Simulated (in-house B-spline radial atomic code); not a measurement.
# Np⁸⁺: ionisation energy by several methods

One table from this session's results is given with a row withheld; the runs are named, their logs left out.

Program: in-house B-spline radial atomic code version 1. Level of theory: scalar-relativistic (X2C), several functionals, spin-polarised, exact exchange averaged over the configuration; spherical all-electron atom at the radial basis limit. These are calculated values, not measurements, unless marked.

### What is computed

- element: neptunium (Z = 93)
- charge: +8
- electrons: 85
- configuration: [Xe] 4f14 5d10 5f1 6s2 6p4
- nucleus: Fermi, rms radius 5.744 fm

Outer shells as boxes (Hund's rule):

[Xe] 4f14 5d10 5f1 6s2 6p4
```
[Xe] core
4f [↑↓][↑↓][↑↓][↑↓][↑↓][↑↓][↑↓]
5d [↑↓][↑↓][↑↓][↑↓][↑↓]
5f [↑ ][  ][  ][  ][  ][  ][  ]
6s [↑↓]
6p [↑↓][↑ ][↑ ]
```

Where spins are not typed, each open shell is filled with up spins first.

The first run:

Settings, as recorded:

```ini
Z = 93
electrons = 85.0
configuration = [Xe] 4f14 5d10 5f1 6s2 6p4
hamiltonian = x2c
method = bhandhlyp
spin_polarised = True
nucleus = fermi
rms_radius = 5.743554869145866
mass_number = 237
atomic_mass = 237.04817164
speed_of_light = 137.035999084
exact_exchange = averaged over the configuration
```

Launch:

```console
python run_scf.py task.json out
```

The settings of every run stand in task.json; they run in order.

Steps of the session up to this table: BHandHLYP, a global hybrid; TPSSh, a global hybrid; PBE0, a global hybrid; M06-2X, a global hybrid; r2SCAN0, a global hybrid.

One of the session's tables, all rows but one given; the rest of the session is left out.

| method | ΔSCF (eV) |
| --- | --- |
| BHandHLYP | 121.22 |
| TPSSh | 120.96 |
| PBE0 | 121.17 |
| M06-2X | ? |
| r2SCAN0 | 120.65 |

**Question.** Estimate the row for M06-2X.

As computed: ΔSCF (eV): 120.90. In the column «ΔSCF (eV)» it lies between r2SCAN0 (120.65) and TPSSh (120.96).

Caveats from the session: The table's own uncertainty is as large as these misses, so the order means little. Relativistic terms that these runs lack, spin-orbit coupling above all, can be far larger than the gaps between close methods, so the nearest may be so by luck. Spin-orbit coupling is left out.

Time and hardware: 5 timed runs behind this needed 0.59 to 6.3 s of wall time each (median 0.73 s), on one thread (processor not recorded).
